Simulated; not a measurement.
# Sr4N3: a trial structure relaxed, part 2 of 2

Aim: relax a trial structure of Sr4N3 and see where it ends.

DFT PBE, scalar-relativistic, plane waves, PAW. The steps go on from the part before.

### Step 5. Full relaxation

The end of the coarse run is made exact in the group found at a tolerance of 0.06 Å and reduced to its primitive cell.

Input file input.yaml:

```yaml
crystal:
  lattice:
    - [5.7290846939, 0.0, 0.0]
    - [0.0, 5.7290846939, 0.0]
    - [0.0, 0.0, 5.7290846939]
  atoms:
    - { symbol: Sr, position: [0.0, 0.5, 0.5] }
    - { symbol: Sr, position: [0.5, 0.0, 0.5] }
    - { symbol: Sr, position: [0.5, 0.5, 0.0] }
    - { symbol: Sr, position: [0.5, 0.5, 0.5], spin: -0.38 }
    - { symbol: "N", position: [0.5, 0.0, 0.0], spin: 1.19 }
    - { symbol: "N", position: [0.0, 0.5, 0.0], spin: 1.19 }
    - { symbol: "N", position: [0.0, 0.0, 0.5], spin: 1.19 }
basis:
  ecutwfc: 420
kpoints:
  mp_grid: { grid: [8, 8, 8] }
hamiltonian:
  xc: pbe
scf:
  occupations: { method: gaussian, width: 0.1 }
output:
  forces: true
  stress: true
  eigenvalues: true
  populations: true
  write_density: true
  write_potential: true
  elf: true
  volumetric_format: npy
magnetization:
  spin_polarized: true
relax:
  adjacent_minimum: "off"
  f_tol: 0.01
  max_steps: 80
  cell: { stress_tol: 0.05 }
```

The run is started by

```console
$ dft run input.yaml --threads 1 --pin off --max-ram 2048MiB --backend cpu --events-out ev --progress --plain --runs-dir out
```

What it wrote:

```text
Warning: RAYON_NUM_THREADS=1 ignored (pool sized by the plan → 1); use --threads N
Engine: dft, aarch64-unknown-linux-gnu
Pseudopotentials: kind: paw
Pseudopotential: Sr, paw, valence charge 10, recommended cutoff 420 eV (normal), Sr.paw
Pseudopotential: N, paw, valence charge 5, recommended cutoff 420 eV (normal), N.paw
Functional definition: PBE
  parameter kappa = 0.804
  parameter beta = 0.06672455060314922
  exchange = pbe_x(kappa = kappa, mu = beta*pi^2/3)
  correlation = pbe_c(beta = beta)
Crystal: 7 atoms, lattice volume = 188.042 Å³
Basis set: ecut = 420 eV, 3743 PW (Γ), exchange–correlation on 80×80×80 points (8 copies of the dense FFT grid, shifted against one another)
Bands: 37, of which v1, the nominal top of the filled ones, is band 28 counted from 1 (27 counted from 0)
Symmetry: 48 space group operations
Space group: Pm-3m (ITA 221), of the structure as read, at distance tolerance 5.7e-5 Å
Magnetic group: BNS 221.92 (UNI 1594), of the structure as read, at distance tolerance 5.7e-5 Å
k-points: 35 of 512
Non-local potential: Sr, projectors of the file, l = 0: 3, l = 1: 2, l = 2: 2
Non-local potential: N, projectors of the file, l = 0: 2, l = 1: 2, l = 2: 1
PAW form: soft (Blöchl's): semilocal exchange-correlation on the pseudo side does not see the compensation charge
PAW one-centre angular grid: Sr, 110 points (default); XC on 64 Gauss nodes
PAW one-centre angular grid: N, 110 points (default); XC on 64 Gauss nodes
Initial density: superposition of atomic densities (chi_scale 0.1, normalization cell, long waves kept (reshape's long-wave potential 0.12 eV rms))
Starting moments: Σ|m| = 3.95 μB on 4 of 7 sites
Initial wavefunctions: pseudopotential atomic-orbital guess
Functional: x = pbe(κ = 0.804, μ = 0.2195149727645171), c = pbe(β = 0.06672455060314922)
SCF iter   1: F=—  HF=-15333.795349 eV  |F-HF|=—  |Δ(HF+E_count)|=         —  Δρ=1.11e-1 (↑1.11e-1 ↓7.91e-2)  dr2=2.09e2  dr2_m=5.76e-1  M=2.455 μB ∫|m|=2.984 μB  β_m=0.30  ethr=3.10e-3  ⟨swp⟩=12.5  Hψ=18845  notcnv=0
preconditioner: auto → Kerker (q_TF=auto, 2.223 Å⁻¹)  [metal: Δε(μ)=0.002 eV  Ē_g=4.924 eV  σ=0.100 eV  W_gap=0.01  n_scr=32 (ndim 8)  ℏωp=13.0 eV  f_vac=0.022  D(μ)=7.98/eV (n_scr^D=80)]
spin=Collinear: Kerker preconditioning applied to the charge; magnetization (m = ρ↑ − ρ↓) channel mixes plain (no charge-response kernel on spin).
SCF iter   2: F=—  HF=-15318.480456 eV  |F-HF|=—  |Δ(HF+E_count)|=    1.53e1  Δρ=3.49e-2 (↑3.17e-2 ↓3.49e-2)  dr2=8.93e0  dr2_m=4.73e-1  M=2.530 μB ∫|m|=3.439 μB  β_m=0.30  ethr=3.10e-3  ⟨swp⟩=4.8  Hψ=7124  notcnv=0  defer=159
SCF iter   3: F=—  HF=-15317.702837 eV  |F-HF|=—  |Δ(HF+E_count)|=   7.78e-1  Δρ=1.74e-2 (↑1.48e-2 ↓1.74e-2)  dr2=1.26e0  dr2_m=3.19e-1  M=3.120 μB ∫|m|=4.175 μB  β_m=0.30  ethr=3.10e-3  ⟨swp⟩=3.4  Hψ=4856  notcnv=0  defer=130
SCF iter   4: F=—  HF=-15317.645040 eV  |F-HF|=—  |Δ(HF+E_count)|=   5.78e-2  Δρ=1.33e-2 (↑9.63e-3 ↓1.33e-2)  dr2=1.01e0  dr2_m=1.80e-1  M=3.198 μB ∫|m|=4.329 μB  β_m=0.30  ethr=2.30e-3  ⟨swp⟩=3.3  Hψ=3782  notcnv=0  defer=140
SCF iter   5: F=—  HF=-15317.524487 eV  |F-HF|=—  |Δ(HF+E_count)|=   1.21e-1  Δρ=8.83e-3 (↑8.83e-3 ↓6.33e-3)  dr2=1.21e-1  dr2_m=8.25e-2  M=2.839 μB ∫|m|=4.112 μB  β_m=0.30  ethr=1.84e-3  ⟨swp⟩=3.8  Hψ=4629  notcnv=0  defer=140
SCF iter   6: F=—  HF=-15317.568090 eV  |F-HF|=—  |Δ(HF+E_count)|=   4.36e-2  Δρ=6.02e-3 (↑6.02e-3 ↓5.05e-3)  dr2=3.78e-2  dr2_m=4.81e-2  M=2.801 μB ∫|m|=4.155 μB  β_m=0.30  ethr=2.21e-4  ⟨swp⟩=1.7  Hψ=2787  notcnv=0  defer=138
Mixer restart at iter 6: flushing history
spin-set hold released at iteration 6 (site moments contracting): the magnetisation degrees of freedom join the quasi-Newton model from the next iteration; the mixer history was flushed
SCF iter   7: F=—  HF=-15317.601231 eV  |F-HF|=—  |Δ(HF+E_count)|=   3.31e-2  Δρ=4.56e-3 (↑4.56e-3 ↓4.26e-3)  dr2=2.93e-2  dr2_m=3.05e-2  M=2.791 μB ∫|m|=4.216 μB  β_m=0.65  ethr=6.88e-5  ⟨swp⟩=1.6  Hψ=2694  notcnv=0  defer=138
SCF iter   8: F=—  HF=-15317.668649 eV  |F-HF|=—  |Δ(HF+E_count)|=   6.74e-2  Δρ=1.99e-3 (↑1.48e-3 ↓1.99e-3)  dr2=2.96e-2  dr2_m=1.32e-3  M=2.663 μB ∫|m|=4.385 μB  β_m=0.65  ethr=5.33e-5  ⟨swp⟩=2.6  Hψ=4130  notcnv=0  defer=135
SCF iter   9: F=—  HF=-15317.672285 eV  |F-HF|=—  |Δ(HF+E_count)|=   3.64e-3  Δρ=1.10e-3 (↑7.09e-4 ↓1.10e-3)  dr2=2.42e-2  dr2_m=2.54e-4  M=2.665 μB ∫|m|=4.485 μB  β_m=0.76  ethr=5.33e-5  ⟨swp⟩=2.0  Hψ=3583  notcnv=0  defer=135
SCF iter  10: F=—  HF=-15317.674256 eV  |F-HF|=—  |Δ(HF+E_count)|=   1.97e-3  Δρ=5.12e-4 (↑3.85e-4 ↓5.12e-4)  dr2=5.75e-3  dr2_m=7.87e-5  M=2.582 μB ∫|m|=4.525 μB  β_m=0.88  ethr=4.40e-5  ⟨swp⟩=1.3  Hψ=2552  notcnv=0  defer=135
SCF iter  11: F=—  HF=-15317.677135 eV  |F-HF|=—  |Δ(HF+E_count)|=   2.88e-3  Δρ=1.15e-4 (↑1.15e-4 ↓1.13e-4)  dr2=3.13e-4  dr2_m=5.48e-6  M=2.506 μB ∫|m|=4.580 μB  β_m=0.94  ethr=1.05e-5  ⟨swp⟩=2.1  Hψ=3178  notcnv=0  defer=137
SCF iter  12: F=—  HF=-15317.677770 eV  |F-HF|=—  |Δ(HF+E_count)|=   6.35e-4  Δρ=4.88e-5 (↑2.91e-5 ↓4.88e-5)  dr2=2.10e-5  dr2_m=1.42e-6  M=2.488 μB ∫|m|=4.601 μB  β_m=0.97  ethr=5.69e-7  ⟨swp⟩=2.3  Hψ=3876  notcnv=0  defer=137
SCF iter  13: F=—  HF=-15317.677914 eV  |F-HF|=—  |Δ(HF+E_count)|=   1.43e-4  Δρ=1.23e-5 (↑1.11e-5 ↓1.23e-5)  dr2=9.76e-7  dr2_m=1.06e-7  M=2.485 μB ∫|m|=4.604 μB  β_m=0.99  ethr=3.81e-8  ⟨swp⟩=2.6  Hψ=3906  notcnv=0  defer=139
SCF iter  14: F=—  HF=-15317.677919 eV  |F-HF|=—  |Δ(HF+E_count)|=   4.86e-6  Δρ=5.15e-6 (↑4.32e-6 ↓5.15e-6)  dr2=4.96e-8  dr2_m=3.17e-8  M=2.486 μB ∫|m|=4.603 μB  β_m=0.99  ethr=1.82e-10  ⟨swp⟩=18.2  Hψ=24636  notcnv=0
SCF iter  15: F=—  HF=-15317.677919 eV  |F-HF|=—  |Δ(HF+E_count)|=   6.63e-7  Δρ=2.84e-6 (↑2.42e-6 ↓2.84e-6)  dr2=4.58e-9  dr2_m=1.16e-8  M=2.487 μB ∫|m|=4.602 μB  β_m=1.00  ethr=9.02e-11  ⟨swp⟩=11.4  Hψ=19062  notcnv=0
SCF iter  16: F=-15317.677919 eV  HF=-15317.677919 eV  |F-HF|=4.90e-9  |Δ(HF+E_count)|=   1.02e-7  Δρ=1.06e-6 (↑8.26e-7 ↓1.06e-6)  dr2=7.45e-10  dr2_m=1.42e-9  M=2.488 μB ∫|m|=4.601 μB  ethr=8.33e-12  ⟨swp⟩=11.2  Hψ=18581  notcnv=0
SCF 1 converged in 16 iterations: F = -15317.677919 eV  dr2 = 7.45e-10
relax step   1: F+E_penalty+E_count = -15317.67791946 eV  Δ(F+E_penalty+E_count) = +0.000e0 eV  max|allowed force component| = 1.328e-29 eV/Å  Δτ_max = 0.0000 Å  P = +0.144 GPa  Ω = 188.042 Å³  (16 SCF iters, dr2 threshold 1.00e-7 eV, accepted)
[... 16 lines left out ...]
relax step   2: F+E_penalty+E_count = -15317.67739836 eV  Δ(F+E_penalty+E_count) = +5.211e-4 eV  max|allowed force component| = 5.870e-30 eV/Å  Δτ_max = 0.0000 Å  P = +0.014 GPa  Ω = 189.339 Å³  energy of the carried Pulay correction = -1.153e-3 eV  (8 SCF iters, dr2 threshold 5.16e-8 eV, accepted)
[... 11 lines left out ...]
relax step   3: F+E_penalty+E_count = -15317.67856086 eV  Δ(F+E_penalty+E_count) = -1.163e-3 eV  max|allowed force component| = 6.865e-30 eV/Å  Δτ_max = 0.0000 Å  P = +0.023 GPa  Ω = 189.339 Å³  stress off target by 2.33e-2 GPa  SCF on the basis re-selected at this cell (its energy is not comparable with the rows above)  (6 SCF iters)
basis re-selected at this cell: Δ(F+E_penalty+E_count) = -1.163e-3 eV, ΔP = +0.010 GPa vs the last step (what re-selecting the basis moved, of the pressure what is left beyond the Pulay correction that the steps carried, after the strain that the cell walked since its last selection, with what the two solves' SCF thresholds leave and, on support functions, any second-order correction that the steps lacked; it is no measure of the basis error at this ecutwfc). This SCF's stress stands 2.33e-2 GPa from its target on what of the cell is left free (relax.cell.stress_tol is 5.00e-2 GPa) and its largest allowed force component is 6.86e-30 eV/Å (relax.f_tol is 1.00e-2 eV/Å): within both
SCF converged after 6 iterations
Magnetization: 2.5151 μB (28.7576 up, 26.2424 down)
Absolute magnetization: 4.6099 μB (∫|ρ↑−ρ↓|, with the PAW one-centre terms)
Spin contamination: 0.5565 ħ² per cell (⟨S²⟩ above its minimum at these occupations)
Per-site moments (μB) at R_I (Å): [(-0.0592758137162824, 1.1843335632581864), (-0.05927581371628217, 1.1843335632581864), (-0.05927581371628271, 1.1843335632581864), (-0.19545408991689922, 1.1843335632581864), (1.0910048883461103, 1.1843335632581864), (1.0910048883461099, 1.1843335632581864), (1.0910048883461094, 1.1843335632581864)]
Free energy (F): -15317.678561 eV
Harris-Foulkes:  -15317.678561 eV  (|F-HF|=4.73e-11)
Internal energy: -15317.657609 eV  (E = F + TS)
E sigma→0 (E₀):  -15317.668085 eV
Entropy (-TS):   -0.020952 eV (-2.993 meV/atom)
Fermi energy:    5.771662 eV
--- Per-component energies (eV) ---
  E_band       = -486.360263
  E_kinetic    = 1353.662838
  E_local      = -3678.760819  (includes V_loc(G=0)·N_el)
  E_nonlocal   = 945.926748
  E_hartree    = 988.180471
  E_xc         = -867.488085
  E_vxc        = -869.152085  (∫ρ·V_xc dr)
  E_paw        = -11156.462479  (= ΣΔE_a)
  E_vpaw       = -214.398171  (= ΣTr[D̂ρ^β])
  E_aug_tail   = 0.000247  (compensation charges beyond the density's cutoff)
  E_ewald      = -2902.716530
  E_smearing   = -0.020952  (= −TS)
  E_closure    = 0.000000  (closes the sum)
  Σ components = -15317.678561   (vs F -15317.678561, Δ=0.00e0)
--- Forces (eV/Å), atoms counted from 1 ---
  atom   1  Sr     0.00000000    -0.00000000     0.00000000
  atom   2  Sr    -0.00000000    -0.00000000    -0.00000000
  atom   3  Sr     0.00000000     0.00000000    -0.00000000
  atom   4  Sr    -0.00000000    -0.00000000     0.00000000
  atom   5  N     -0.00000000     0.00000000    -0.00000000
  atom   6  N     -0.00000000    -0.00000000    -0.00000000
  atom   7  N      0.00000000    -0.00000000    -0.00000000
  max |Σ_I F_I| component: 6.05e-30 eV/Å
--- Stress (GPa, compression-positive) ---
        0.023328      -0.000000       0.000000
       -0.000000       0.023328      -0.000000
        0.000000      -0.000000       0.023328
  P = ⅓ Tr σ = 0.0233 GPa (0.233 kbar)
--- Band table (eV; the first three rows and the last of 70) ---
  k-point 0 ↑: bands = ["-31.4001", "-29.4481", "-29.4481", "-29.3978", "-14.2614", "-14.2614", "-14.2614", "-11.2969", "-11.2969", "-11.2969", "-11.2622", "-11.2622", "-11.2622", "-11.1279", "-11.1279", "-11.1279", "-6.7717", "-6.6186", "-6.6186", "4.1281", "4.1281", "4.1281", "4.7195", "4.8507", "4.8507", "4.8507", "4.8527", "4.8527", "4.8527", "5.2613", "5.2613", "5.2613", "6.0583", "6.0583", "9.5474", "10.5866", "10.5866"]
[... 3 lines left out ...]
--- Relaxed structure (2 steps of the walk, 2 accepted, 1 SCFs on fresh bases) ---
  F+E_penalty+E_count = -15317.67856086 eV   max|allowed force component| = 6.865e-30 eV/Å   (the final SCF, on the basis selected at the relaxed cell)
  cell:  # Å, volume = 189.3391 Å³
    - [5.7422233370093885, 0.0, 1.2839532962581572e-34]
    - [6.419766481290786e-35, 5.7422233370093885, 0.0]
    - [1.2839532962581572e-34, 0.0, 5.7422233370093885]
  atoms:
    - { symbol: Sr, position: [-8.735530540229828e-47, 0.5, 0.5] }
    - { symbol: Sr, position: [0.5, 1.6015068735467785e-46, 0.5] }
    - { symbol: Sr, position: [0.5, 0.5, -2.620645798245398e-47] }
    - { symbol: Sr, position: [0.5, 0.5, 0.5] }
    - { symbol: N, position: [0.5, -6.406027494187116e-47, -2.620645798245398e-47] }
    - { symbol: N, position: [-5.529743045915721e-46, 0.5, -2.6206476112583655e-47] }
    - { symbol: N, position: [-5.918289533733598e-46, 1.805335021089096e-46, 0.5] }
--- Löwdin populations: 7 sites ---
  site symbol       q [e]    m [muB]
     0     Sr      8.4425    -0.0652
     1     Sr      8.4425    -0.0652
     2     Sr      8.4425    -0.0652
     3     Sr      8.5763    -0.0939
     4      N      6.0502     1.2176
     5      N      6.0502     1.2176
     6      N      6.0502     1.2176
  spilling = 0.053552 (of n_electrons = 55.000000)
```

Wall time 1.8 min (1 thread of Arm Neoverse V2, shared host); peak memory 0.64 GiB.

The steps of the relaxation:

| step | energy from step 1 (eV/cell) | largest force component (eV/Å) | pressure (GPa) | volume (Å³) |
| --- | --- | --- | --- | --- |
| 1 | 0.0000 | 0.0000 | 0.14 | 188.04 |
| 2 | 0.0005 | 0.0000 | 0.01 | 189.34 |
| 3 | -0.0006 | 0.0000 | 0.02 | 189.34 |

Step 1 is the start. Step 3 repeats the geometry before it on a plane-wave basis chosen anew for that cell, so its energy need not be comparable with the rows above.

|  | before | after | change |
| --- | --- | --- | --- |
| a (Å) | 5.729 | 5.742 | +0.2 % |
| b (Å) | 5.729 | 5.742 | +0.2 % |
| c (Å) | 5.729 | 5.742 | +0.2 % |
| volume (Å³/atom) | 26.86 | 27.05 | +0.7 % |
| shortest distance (Å) | 2.865 | 2.871 | +0.2 % |
| space group (0.01 Å) | Pm-3m | Pm-3m | same |

The run keeps the 48 symmetry operations of the start, so it could not have lowered the symmetry.

By site:

```tsv
atom	moment in the atom's sphere (μB)	Löwdin electrons
Sr1	-0.06	8.44
Sr2	-0.06	8.44
Sr3	-0.06	8.44
Sr4	-0.20	8.58
N5	1.09	6.05
N6	1.09	6.05
N7	1.09	6.05
```

The Löwdin counts miss 2.95 of the 55 electrons, which the atomic orbitals do not span, so they are no charges.

Density in a lattice plane of the grid's cell (edges 5.74 and 5.74 Å, at 0.500 of the third edge), which holds Sr and N.

Values in e/Å³, 12 rows by 12 columns:
```
2.28 1.16 0.28 0.12 0.44 1.93 2.52 1.93 0.44 0.12 0.28 1.16
0.41 0.28 0.13 0.08 0.14 0.45 0.74 0.45 0.14 0.08 0.13 0.28
0.15 0.12 0.08 0.07 0.09 0.13 0.17 0.13 0.09 0.07 0.08 0.12
0.72 0.44 0.14 0.09 0.16 0.47 0.73 0.47 0.16 0.09 0.14 0.44
2.68 1.93 0.45 0.13 0.47 1.95 2.61 1.95 0.47 0.13 0.45 1.93
1.46 2.52 0.74 0.17 0.73 2.61 1.63 2.61 0.73 0.17 0.74 2.52
2.68 1.93 0.45 0.13 0.47 1.95 2.61 1.95 0.47 0.13 0.45 1.93
0.72 0.44 0.14 0.09 0.16 0.47 0.73 0.47 0.16 0.09 0.14 0.44
0.15 0.12 0.08 0.07 0.09 0.13 0.17 0.13 0.09 0.07 0.08 0.12
0.41 0.28 0.13 0.08 0.14 0.45 0.74 0.45 0.14 0.08 0.13 0.28
2.28 1.16 0.28 0.12 0.44 1.93 2.52 1.93 0.44 0.12 0.28 1.16
3.45 2.28 0.41 0.15 0.72 2.68 1.46 2.68 0.72 0.15 0.41 2.28
```
Columns run along the first of these edges and rows up along the second, over one cell in 12 and 12 even steps from the bottom left corner. Atoms in the plane (fractional): Sr at (1.00, 0.50), Sr at (0.50, 1.00), Sr at (0.50, 0.50), N at (1.00, 1.00).

ELF in the same plane.

Values, 12 rows by 12 columns:
```
0.77 0.86 0.71 0.11 0.52 0.84 0.68 0.84 0.52 0.11 0.71 0.86
0.76 0.71 0.53 0.19 0.16 0.54 0.70 0.54 0.16 0.19 0.53 0.71
0.10 0.11 0.19 0.26 0.13 0.07 0.06 0.07 0.13 0.26 0.19 0.11
0.69 0.52 0.16 0.13 0.20 0.50 0.61 0.50 0.20 0.13 0.16 0.52
0.75 0.84 0.54 0.07 0.50 0.84 0.72 0.84 0.50 0.07 0.54 0.84
0.03 0.68 0.70 0.06 0.61 0.72 0.06 0.72 0.61 0.06 0.70 0.68
0.75 0.84 0.54 0.07 0.50 0.84 0.72 0.84 0.50 0.07 0.54 0.84
0.69 0.52 0.16 0.13 0.20 0.50 0.61 0.50 0.20 0.13 0.16 0.52
0.10 0.11 0.19 0.26 0.13 0.07 0.06 0.07 0.13 0.26 0.19 0.11
0.76 0.71 0.53 0.19 0.16 0.54 0.70 0.54 0.16 0.19 0.53 0.71
0.77 0.86 0.71 0.11 0.52 0.84 0.68 0.84 0.52 0.11 0.71 0.86
0.07 0.77 0.76 0.10 0.69 0.75 0.03 0.75 0.69 0.10 0.76 0.77
```
Columns run along the first of these edges and rows up along the second, over one cell in 12 and 12 even steps from the bottom left corner. Atoms in the plane (fractional): Sr at (1.00, 0.50), Sr at (0.50, 1.00), Sr at (0.50, 0.50), N at (1.00, 1.00).

Both are smooth fields of the valence electrons: close to the nuclei they are not physical.

Spin density (up less down) in a lattice plane of the grid's cell (edges 5.74 and 5.74 Å, at 0.500 of the third edge), which holds Sr and N.

Ten even steps from '0' (-0.03 e/Å³) to '9' (0.96 e/Å³):
```
542100000000000000000124
211000000000000000000011
000000000000000000000000
000000000000000000000000
000000000000000000000000
000000000000000000000000
000000000000000000000000
000000000000000000000000
000000000000000000000000
000000000000000000000000
000000000000000000000000
000000000000000000000000
000000000000000000000000
000000000000000000000000
000000000000000000000000
000000000000000000000000
000000000000000000000000
211000000000000000000011
542100000000000000000124
963100000000000000000136
```
Columns run along the first of these edges and rows up along the second, over one cell in 24 and 20 even steps from the bottom left corner. Atoms in the plane (fractional): Sr at (1.00, 0.50), Sr at (0.50, 1.00), Sr at (0.50, 0.50), N at (1.00, 1.00).

Maxima of ELF outside the ion cores: 0.87 in the shell around N, 0.7 Å from N.

### Step 6. Changed: ecutwfc 600 eV

Input file input.yaml:

```yaml
crystal:
  lattice:
    - [5.742223337, 0.0, 0.0]
    - [0.0, 5.742223337, 0.0]
    - [0.0, 0.0, 5.742223337]
  atoms:
    - { symbol: Sr, position: [0.0, 0.5, 0.5] }
    - { symbol: Sr, position: [0.5, 0.0, 0.5] }
    - { symbol: Sr, position: [0.5, 0.5, 0.0] }
    - { symbol: Sr, position: [0.5, 0.5, 0.5], spin: -0.38 }
    - { symbol: "N", position: [0.5, 0.0, 0.0], spin: 1.19 }
    - { symbol: "N", position: [0.0, 0.5, 0.0], spin: 1.19 }
    - { symbol: "N", position: [0.0, 0.0, 0.5], spin: 1.19 }
basis:
  ecutwfc: "600 eV"
kpoints:
  mp_grid: { grid: [8, 8, 8] }
hamiltonian:
  xc: pbe
scf:
  occupations: { method: gaussian, width: 0.1 }
output:
  forces: true
  eigenvalues: true
  stress: true
magnetization:
  spin_polarized: true
```

The run is started by

```console
$ dft run input.yaml --threads 1 --pin off --max-ram 2048MiB --backend cpu --events-out ev --progress --plain --runs-dir out
```

What it wrote, shortened:

```text
Warning: RAYON_NUM_THREADS=1 ignored (pool sized by the plan → 1); use --threads N
[...]
[... 4 set-up lines as earlier in the session ...]
[...]
Crystal: 7 atoms, lattice volume = 189.339 Å³
Basis set: ecut = 600 eV, 6355 PW (Γ), exchange–correlation on 96×96×96 points (8 copies of the dense FFT grid, shifted against one another)
Bands: 37, of which v1, the nominal top of the filled ones, is band 28 counted from 1 (27 counted from 0)
[... 2 set-up lines as earlier in the session ...]
Magnetic group: BNS 221.92 (UNI 1594), of the structure as read, at distance tolerance 5.7e-5 Å
k-points: 35 of 512
[...]
Starting moments: Σ|m| = 3.95 μB on 4 of 7 sites
[...]
Magnetization: 2.5139 μB (28.7570 up, 26.2430 down)
Absolute magnetization: 4.6111 μB (∫|ρ↑−ρ↓|, with the PAW one-centre terms)
Spin contamination: 0.5575 ħ² per cell (⟨S²⟩ above its minimum at these occupations)
[...]
Free energy (F): -15317.693875 eV
[...]
E sigma→0 (E₀):  -15317.683401 eV
Entropy (-TS):   -0.020949 eV (-2.993 meV/atom)
Fermi energy:    5.771936 eV
[...]
--- Forces (eV/Å), atoms counted from 1 ---
  atom   1  Sr     0.00000000     0.00000000     0.00000000
  atom   2  Sr    -0.00000000    -0.00000000    -0.00000000
  atom   3  Sr    -0.00000000     0.00000000    -0.00000000
  atom   4  Sr     0.00000000     0.00000000    -0.00000000
  atom   5  N      0.00000000    -0.00000000     0.00000000
  atom   6  N      0.00000000     0.00000000     0.00000000
  atom   7  N      0.00000000     0.00000000     0.00000000
[...]
--- Stress (GPa, compression-positive) ---
        0.026467       0.000000      -0.000000
        0.000000       0.026467       0.000000
        0.000000       0.000000       0.026467
  P = ⅓ Tr σ = 0.0265 GPa (0.265 kbar)
--- Band table (eV; the first three rows and the last of 70) ---
[...]
```

Run time: 64 s. Hardware: 1 thread of Arm Neoverse V2, shared host; peak memory 0.87 GiB.

```tsv
run	ending	energy change	pressure (GPa)	gap (eV)	abs. moment (μB)	force (eV/Å)	cycles	time
step 5	converged	0	0.0	0.00	4.61	0.00	-	1.8 min
variant	converged	-2.2 meV/atom	0.0	0.00	4.61	0.00	15	64 s
```

Changing the cutoff moves the energy by -2.2 meV/atom. More plane waves (600 against 420 eV) lower the energy, so the reference carries about that much basis error.

### Step 7. What came out

This closing draws on all 2 parts. Changes of volume or cell count from the first structure of part 1.

| quantity | value |
| --- | --- |
| symmetry at the end (tolerance 0.05 Å) | space group Pm-3m (No. 221) |
| conventional cell | a = 5.742 Å, b = 5.742 Å, c = 5.742 Å, α = 90.00°, β = 90.00°, γ = 90.00° |
| volume | 27.05 Å³/atom |
| energy over the elements (uncorrected; H, N, O, F and Cl as molecules) | +1.61 eV/atom |
| gap on the mesh | none (metal) |
| total moment | 2.52 μB/cell |

**Reading.** The space group Pm-3m (No. 221) is kept, and the volume per atom grows by 16.1 % from the first guess. The formation energy is positive, so the separate elements lie lower. No finished test with a distortion of lower symmetry is shown, so the end may be a saddle point. Other magnetic orders were not searched.
